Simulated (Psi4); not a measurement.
**RbI (SMILES [Rb][I]) at M06-2X/def2-TZVPP (core potential)**

What is the vertical singlet–triplet gap of RbI at M06-2X/def2-TZVPP (core potential)? 

Program for the calculation: Psi4 1.11.

## Step 1: The system as given

RbI: 2 atoms, total charge 0, spin state singlet. SMILES: `[Rb][I]`. Geometry: the measured bond length.

Bond lengths: Rb1–I2 3.177 Å.

## Step 2: The energy at M06-2X/def2-TZVPP (core potential)

input.inp reads:

```
memory 1.6 GB

molecule molecule1 {
  0 1
  Rb
  I 1 3.176879
  symmetry c1
  no_reorient
  no_com
}

set globals {
  basis                def2-TZVPP
  puream               true
  e_convergence        1e-09
  d_convergence        1e-08
  scf_type             pk
  dft_radial_points    99
  dft_spherical_points 590
}

energy_value = energy('m06-2x')
```

Run with:

```
$ psi4 -n 1 input.inp input.out
```

input.out:

```text
[...]
    !!!  WARNING: ECP capability is in beta. Please check occupations closely.  !!!
[...]
  Running in c1 symmetry.
[...]
  Nuclear repulsion =   37.478566983744109
[...]
  Multiplicity = 1
[...]
  Nalpha       = 17
  Nbeta        = 17
[...]
    Number of basis functions: 90
[...]
   @RKS iter   1:  -321.54039714901040   -2.95256e+00   8.34165e-03 ADIIS/DIIS
[...]
   @RKS iter  11:  -321.75740360319168   -2.33058e-12   2.95414e-09 DIIS
[...]
    Orbital Energies [Eh]
    ---------------------
    Doubly Occupied:
       1A     -6.992152     2A     -4.979150     3A     -4.978388
       4A     -4.978388     5A     -1.947629     6A     -1.947182
       7A     -1.947182     8A     -1.946326     9A     -1.946317
      10A     -1.382515    11A     -0.728371    12A     -0.727147
      13A     -0.727147    14A     -0.660097    15A     -0.246306
      16A     -0.237181    17A     -0.237181
[...]
  @RKS Final Energy:  -321.75740360319168
   => Energetics <=
    Nuclear Repulsion Energy =             37.4785669837441091
    One-Electron Energy =                -635.1133692567625531
    Two-Electron Energy =                 288.4422614793637081
    DFT Exchange-Correlation Energy =     -12.5648628095369581
    Empirical Dispersion Energy =           0.0000000000000000
    VV10 Nonlocal Energy =                  0.0000000000000000
    Total Energy =                       -321.7574036031916762
[...]
 Multipole Moments:
 ------------------------------------------------------------------------------------
     Multipole            Electronic (a.u.)      Nuclear  (a.u.)        Total (a.u.)
 ------------------------------------------------------------------------------------
 L = 1.  Multiply by 2.5417464519 to convert [e a0] to [Debye]
 Dipole X            :          0.0000000            0.0000000            0.0000000
 Dipole Y            :          0.0000000            0.0000000            0.0000000
 Dipole Z            :        -32.3971988           27.7943336           -4.6028652
 Magnitude           :                                                    4.6028652
[...]
```

It took 6.9 s on 1 thread of Intel Xeon 6975P-C (Granite Rapids), shared host; peak memory 0.88 GiB.

## Step 3: The triplet: energy and forces at UM06-2X/def2-TZVPP (core potential)

calc.py reads:

```python
import psi4

psi4.set_memory('1600 MB')
psi4.set_num_threads(1)
psi4.core.set_output_file('output.dat', False)

geom = psi4.geometry("""
0 3
Rb     0.000000     0.000000     0.000000
I      0.000000     0.000000     3.176879
units angstrom
symmetry c1
""")

options = {'reference': 'uks', 'puream': True, 'e_convergence': 1e-09, 'd_convergence': 1e-08, 'scf_type': 'pk', 'dft_radial_points': 99, 'dft_spherical_points': 590, 'maxiter': 100}
psi4.set_options(options)

energy_value, wavefunction = psi4.gradient('m06-2x/def2-TZVPP', return_wfn=True)
psi4.oeprop(wavefunction, 'MAYER_INDICES', 'LOWDIN_CHARGES', 'QUADRUPOLE', title='M06-2X')
print('gradient / Eh bohr^-1')
print(energy_value.np.round(6))
print(f'energy = {wavefunction.energy():.10f} Eh')
```

Run with:

```
$ python calc.py
```

output.dat, shortened:

```text
[...]
    !!!  WARNING: ECP capability is in beta. Please check occupations closely.  !!!
[...]
  Running in c1 symmetry.
[...]
  Nuclear repulsion =   37.478566983744109
[...]
  Multiplicity = 3
[...]
  Nalpha       = 18
  Nbeta        = 16
[...]
    Number of basis functions: 90
[...]
   @UKS iter   1:  -321.50657649144239   -2.91874e+00   6.76358e-03 DIIS/ADIIS
[...]
   @UKS iter  26:  -321.62323654589034   -5.38307e-11   3.59755e-09 DIIS
[...]
   @S^2 Observed:                2.005827431E+00
[...]
  @UKS Final Energy:  -321.62323654589034
   => Energetics <=
    Nuclear Repulsion Energy =             37.4785669837441091
    One-Electron Energy =                -631.3310072372548802
    Two-Electron Energy =                 284.7333505648689993
    DFT Exchange-Correlation Energy =     -12.5041468572485837
    Empirical Dispersion Energy =           0.0000000000000000
    VV10 Nonlocal Energy =                  0.0000000000000000
    Total Energy =                       -321.6232365458903359
[...]
  -Total Gradient:
     Atom            X                  Y                   Z
    ------   -----------------  -----------------  -----------------
       1        0.000000000033    -0.000000059889     0.025297595799
       2       -0.000000000036     0.000000057475    -0.025256761715
[...]
 Multipole Moments:
 ------------------------------------------------------------------------------------
     Multipole            Electronic (a.u.)      Nuclear  (a.u.)        Total (a.u.)
 ------------------------------------------------------------------------------------
 L = 1.  Multiply by 2.5417464519 to convert [e a0] to [Debye]
 Dipole X            :          0.0000000            0.0000000            0.0000000
 Dipole Y            :          0.0000131            0.0000000            0.0000131
 Dipole Z            :        -26.9409424           27.7943336            0.8533912
 Magnitude           :                                                    0.8533912
 L = 2.  Multiply by 1.3450342976 to convert [e a0^2] to [Debye ang]
 Quadrupole XX       :        -40.4054990            0.0000000          -40.4054990
 Quadrupole XY       :          0.0004386            0.0000000            0.0004386
[...]
```

The script printed:

```text
gradient / Eh bohr^-1
[[ 0.       -0.        0.025298]
 [-0.        0.       -0.025257]]
energy = -321.6232365459 Eh
```

Wall time 23 s (1 thread of Intel Xeon 6975P-C (Granite Rapids), shared host); peak memory 0.88 GiB.

## Step 4: Outcome

Level: M06-2X/def2-TZVPP (core potential).

| quantity | value |
| --- | --- |
| singlet: total energy | -321.75740 Eh |
| singlet: dipole moment | 11.70 D |
| singlet: HOMO energy | -6.45 eV |
| singlet: LUMO energy | -1.46 eV |
| singlet: HOMO–LUMO gap | 5.00 eV |
| triplet: total energy | -321.62324 Eh |
| triplet: dipole moment | 2.17 D |
| triplet: HOMO energy (highest over α and β) | -3.18 eV |
| triplet: ⟨S²⟩ | 2.006 |
| triplet: largest force on an atom | 1.301 eV/Å |
| vertical energy of the triplet above the singlet | 3.651 eV |

What this shows: At this shape the triplet lies 3.65 eV (84 kcal/mol) above the singlet.
